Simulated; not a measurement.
I need a geometry optimisation of ClH₆NSiSn, SMILES N[SiH](Cl)[SnH3]. Use the program's Python interface. Level of theory: CAM-B3LYP, def2-SVP basis, multiplicity 1.

The script reads `clh6nsisn.xyz`:
```text
10

N    -0.83350    1.51670   -0.67920
Si    0.36170    0.27910   -0.76820
Cl    0.15490   -0.75880   -2.58820
Sn    0.11870   -1.29980    1.14700
H    -0.66520    2.22980   -1.47580
H    -0.73480    2.08660    0.20750
H     1.72770    0.89330   -0.67620
H     1.30700   -2.54310    1.07160
H     0.18810   -0.41830    2.70250
H    -1.54150   -2.03660    1.06200
```

`opt_clh6nsisn.py`:
```python
# -*- coding: utf-8 -*-
'''Geometry optimisation of ClH6NSiSn.'''

import dft as az
import numpy as np
import pandas as pd

SETTINGS = {
    'basis_set': 'def2-SVP',
    'functional': 'cam_b3lyp',
}


def main():
    mol = az.Crystal.molecule_from_extxyz('clh6nsisn.xyz')

    calc = (
        mol.calculation()
        .basis(gaussian=SETTINGS['basis_set'])
        .functional(SETTINGS['functional'])
    )
    symbols = [site.symbol for site in mol.cartesian_sites]
    start = np.array([site.position_ang for site in mol.cartesian_sites], dtype=float)
    def progress(event):
        if event['event'] == 'relax_step':
            row = event['data']
            print(f'step {row["step"]:3d}  E = {row["lagrangian_ev"]:.6f} eV  max force {row["allowed_force_max_ev_ang"]:.4f} eV/A')


    report = calc.relax(force_tolerance=0.005).session().plan().execute(on_event=progress).report
    end = np.array(report['positions_ang'])

    for key in ('converged', 'free_energy_ev', 'reference_energy_ev', 'n_frozen', 'n_occupied', 'n_virtual'):
        print(f'{key:22s} {report[key]}')

    print('final positions (A) and the move of each atom')
    for symbol, xyz, old in zip(symbols, end, start):
        print(f'{symbol:2s} {xyz[0]:10.5f} {xyz[1]:10.5f} {xyz[2]:10.5f}   {np.linalg.norm(xyz - old):7.4f}')

    charges = report['charge_distribution']
    table = pd.DataFrame({'atom': symbols, 'mulliken': charges['mulliken_charges_e'], 'lowdin': charges['lowdin_charges_e']})
    print(table.round(3).to_string())
    print('dipole (e A):', np.round(charges['dipole_moment_e_ang'], 4) + 0.0)


if __name__ == '__main__':
    main()
```

```console
$ python opt_clh6nsisn.py
step   1  E = -27812.119141 eV  max force 2.6235 eV/A
step   2  E = -27812.231761 eV  max force 1.9429 eV/A
step   3  E = -27812.447609 eV  max force 0.6687 eV/A
step   4  E = -27812.475136 eV  max force 0.3573 eV/A
step   5  E = -27812.502608 eV  max force 0.3774 eV/A
step   6  E = -27812.532474 eV  max force 0.3956 eV/A
step   7  E = -27812.568342 eV  max force 0.4363 eV/A
step   8  E = -27812.521338 eV  max force 2.1522 eV/A
step   9  E = -27812.592459 eV  max force 0.2218 eV/A
step  10  E = -27812.609397 eV  max force 0.1645 eV/A
step  11  E = -27812.621550 eV  max force 0.1483 eV/A
step  12  E = -27812.628848 eV  max force 0.0291 eV/A
step  13  E = -27812.625455 eV  max force 0.2350 eV/A
step  14  E = -27812.630470 eV  max force 0.0290 eV/A
step  15  E = -27812.629615 eV  max force 0.0941 eV/A
step  16  E = -27812.631524 eV  max force 0.0176 eV/A
step  17  E = -27812.632198 eV  max force 0.0344 eV/A
step  18  E = -27812.632474 eV  max force 0.0464 eV/A
step  19  E = -27812.632811 eV  max force 0.0392 eV/A
step  20  E = -27812.633249 eV  max force 0.0437 eV/A
step  21  E = -27812.633443 eV  max force 0.0484 eV/A
step  22  E = -27812.633530 eV  max force 0.0471 eV/A
step  23  E = -27812.633617 eV  max force 0.0324 eV/A
step  24  E = -27812.633657 eV  max force 0.0076 eV/A
step  25  E = -27812.633662 eV  max force 0.0083 eV/A
step  26  E = -27812.633664 eV  max force 0.0022 eV/A
converged              True
free_energy_ev         -27812.633810940253
reference_energy_ev    -27812.633810940253
n_frozen               0
n_occupied             [33, 33]
n_virtual              [73, 73]
final positions (A) and the move of each atom
N    -0.61990    1.65710   -0.59969    0.2677
Si    0.48531    0.35214   -0.73989    0.1463
Cl    0.26537   -0.77825   -2.49605    0.1452
Sn    0.12807   -1.26846    1.21308    0.0737
H    -0.49031    2.50092   -1.14963    0.4588
H    -1.60339    1.48938   -0.41511    1.2242
H     1.84584    0.93892   -0.81361    0.1869
H     1.01576   -2.71054    0.99052    0.3456
H     0.59054   -0.56460    2.70270    0.4282
H    -1.53419   -1.66771    1.31069    0.4449
  atom  mulliken  lowdin
0    N    -0.360   0.024
1   Si     0.497   0.073
2   Cl    -0.292   0.021
3   Sn     0.236   0.177
4    H     0.136   0.012
5    H     0.135   0.012
6    H    -0.090  -0.086
7    H    -0.081  -0.075
8    H    -0.091  -0.080
9    H    -0.089  -0.077
dipole (e A): [-0.1721  0.3884  0.1144]
```

Total energies depend on the basis set; only differences at equal settings carry meaning. The end point is the stationary point reached from this start; no frequency run checks that it is a minimum, and the basis set is modest. def2 sets replace the cores of elements past krypton by effective core potentials. The Löwdin charges here are taken after orthogonalising the functions within each atom; they differ from plain Löwdin charges, and their signs can be unphysical. Timing: 99 s on 1 thread of AMD EPYC 9R45 96-Core Processor (Zen 5) (shared host), peak memory 0.43 GiB.

(A comment or docstring line of the script was reworded after the run, the code is as it ran; lines on the test bed's own set-up are left out of the output.)
